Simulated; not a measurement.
**V3Sb4: one candidate of a structure search**

Where does this trial cell of V3Sb4 go when cell and atoms are let free?

Computed with an electronic-structure code (DFT PBE, scalar-relativistic, plane waves, PAW, unless a step's input says otherwise).

### 1 The starting structure

The structure is cubic, space group Fd-3m (No. 227). Conventional cell: a = 10.533 Å, b = 10.533 Å, c = 10.533 Å, α = 90.00°, β = 90.00°, γ = 90.00°. V (site symmetry -43m) has 4 Sb at 2.48 Å in its first shell of neighbours. V (site symmetry -3m) has 6 Sb at 2.52 Å in its first shell of neighbours. Around Sb (site symmetry 3m) lie 4 V at 2.48 to 2.52 Å.

As a file:

```cif
data_structure
_symmetry_space_group_name_H-M 'P 1'
_symmetry_Int_Tables_number 1
_cell_length_a 7.4479
_cell_length_b 7.4479
_cell_length_c 7.4479
_cell_angle_alpha 60.000
_cell_angle_beta 60.000
_cell_angle_gamma 60.000
_cell_volume 292.14
loop_
_atom_site_label
_atom_site_type_symbol
_atom_site_fract_x
_atom_site_fract_y
_atom_site_fract_z
_atom_site_occupancy
V1 V 0.00000 0.00000 0.00000 1
V2 V 0.25000 0.25000 0.25000 1
V3 V 0.62500 0.62500 0.62500 1
V4 V 0.12500 0.62500 0.62500 1
V5 V 0.62500 0.62500 0.12500 1
V6 V 0.62500 0.12500 0.62500 1
Sb1 Sb 0.38600 0.38600 0.38600 1
Sb2 Sb 0.40800 0.86400 0.86400 1
Sb3 Sb 0.38600 0.38600 0.84200 1
Sb4 Sb 0.86400 0.40800 0.86400 1
Sb5 Sb 0.84200 0.38600 0.38600 1
Sb6 Sb 0.86400 0.86400 0.86400 1
Sb7 Sb 0.38600 0.84200 0.38600 1
Sb8 Sb 0.86400 0.86400 0.40800 1
```

The cell is invented: species swapped into a database cell of In3S4 (Fd-3m, No. 227), with V on the In sites and Sb on the S sites. The dimensions are guesses.

### 2 The guess as it stands, on a coarse mesh

input.yaml reads:

```yaml
crystal:
  lattice:
    - [0.0, 5.26644881, 5.26644881]
    - [5.26644881, 0.0, 5.26644881]
    - [5.26644881, 5.26644881, 0.0]
  atoms:
    - { symbol: V, position: [0.0, 0.0, 0.0], spin: 2.0 }
    - { symbol: V, position: [0.25, 0.25, 0.25], spin: 2.0 }
    - { symbol: V, position: [0.625, 0.625, 0.625], spin: 2.0 }
    - { symbol: V, position: [0.125, 0.625, 0.625], spin: 2.0 }
    - { symbol: V, position: [0.625, 0.625, 0.125], spin: 2.0 }
    - { symbol: V, position: [0.625, 0.125, 0.625], spin: 2.0 }
    - { symbol: Sb, position: [0.38600001, 0.38600001, 0.38600001] }
    - { symbol: Sb, position: [0.40800002, 0.86399999, 0.86399999] }
    - { symbol: Sb, position: [0.38600001, 0.38600001, 0.84199998] }
    - { symbol: Sb, position: [0.86399999, 0.40800002, 0.86399999] }
    - { symbol: Sb, position: [0.84199998, 0.38600001, 0.38600001] }
    - { symbol: Sb, position: [0.86399999, 0.86399999, 0.86399999] }
    - { symbol: Sb, position: [0.38600001, 0.84199998, 0.38600001] }
    - { symbol: Sb, position: [0.86399999, 0.86399999, 0.40800002] }
basis:
  ecutwfc: 420
kpoints:
  mp_grid: { grid: [4, 4, 4] }
hamiltonian:
  xc: pbe
scf:
  occupations: { method: gaussian, width: 0.1 }
  lower_state_search: "off"
output:
  forces: true
  stress: true
  eigenvalues: true
  populations: true
magnetization:
  spin_polarized: true
```

Command:

```sh
dft run input.yaml --threads 1 --pin off --max-ram 2560MiB --backend cpu --events-out ev --progress --plain --runs-dir out
```

What it wrote, cut to the lines that bear on the results:

```text
[...]
SCF converged after 24 iterations
Magnetization: 8.4682 μB (103.2341 up, 94.7659 down)
Absolute magnetization: 9.8209 μB (∫|ρ↑−ρ↓|, with the PAW one-centre terms)
Spin contamination: 0.3839 ħ² per cell (⟨S²⟩ above its minimum at these occupations)
[...]
Free energy (F): -69339.349309 eV
[...]
E sigma→0 (E₀):  -69339.322526 eV
Entropy (-TS):   -0.053565 eV (-3.826 meV/atom)
Fermi energy:    13.043716 eV
[...]
--- Forces (eV/Å), atoms counted from 1 ---
  atom   1  V     -0.00000000    -0.00000000    -0.00000000
  atom   2  V     -0.00000000    -0.00000000    -0.00000000
  atom   3  V      0.00000000    -0.00000000     0.00000000
[...]
        0.000000      24.999889      -0.000000
       -0.000000       0.000000      24.999889
  P = ⅓ Tr σ = 24.9999 GPa (249.999 kbar)
--- Band table (eV; the first three rows and the last of 16) ---
[...]
--- Löwdin populations: 14 sites ---
  site symbol       q [e]    m [muB]
     0      V     12.5830     2.4085
     1      V     12.5830     2.4085
     2      V     12.7525     1.1788
     3      V     12.7525     1.1788
     4      V     12.7525     1.1788
     5      V     12.7525     1.1788
     6     Sb     15.1188    -0.1590
     7     Sb     15.1188    -0.1590
     8     Sb     15.1188    -0.1590
     9     Sb     15.1188    -0.1590
    10     Sb     15.1188    -0.1590
    11     Sb     15.1188    -0.1590
    12     Sb     15.1188    -0.1590
    13     Sb     15.1188    -0.1590
  spilling = 0.004411 (of n_electrons = 198.000000)
```

Run time: 45 s. Hardware: 1 thread of Intel Xeon 6975P-C (Granite Rapids), shared host; peak memory 0.97 GiB.

Site by site:

| atom | moment in the atom's sphere (μB) | Löwdin electrons |
| --- | --- | --- |
| V1 | 1.87 | 12.58 |
| V2 | 1.87 | 12.58 |
| V3 | 0.94 | 12.75 |
| V4 | 0.94 | 12.75 |
| V5 | 0.94 | 12.75 |
| V6 | 0.94 | 12.75 |
| Sb7 | -0.04 | 15.12 |
| Sb8 | -0.04 | 15.12 |
| Sb9 | -0.04 | 15.12 |
| Sb10 | -0.04 | 15.12 |
| Sb11 | -0.04 | 15.12 |
| Sb12 | -0.04 | 15.12 |
| Sb13 | -0.04 | 15.12 |
| Sb14 | -0.04 | 15.12 |

The Löwdin counts miss 0.87 of the 198 electrons, which the atomic orbitals do not span, so they are no charges.

The probe gives pressure 25.0 GPa, largest force 1.62 eV/Å, gap on this mesh none (metal). A guess like this is first relaxed loosely on the coarse mesh.

[end of part 1 of 4]
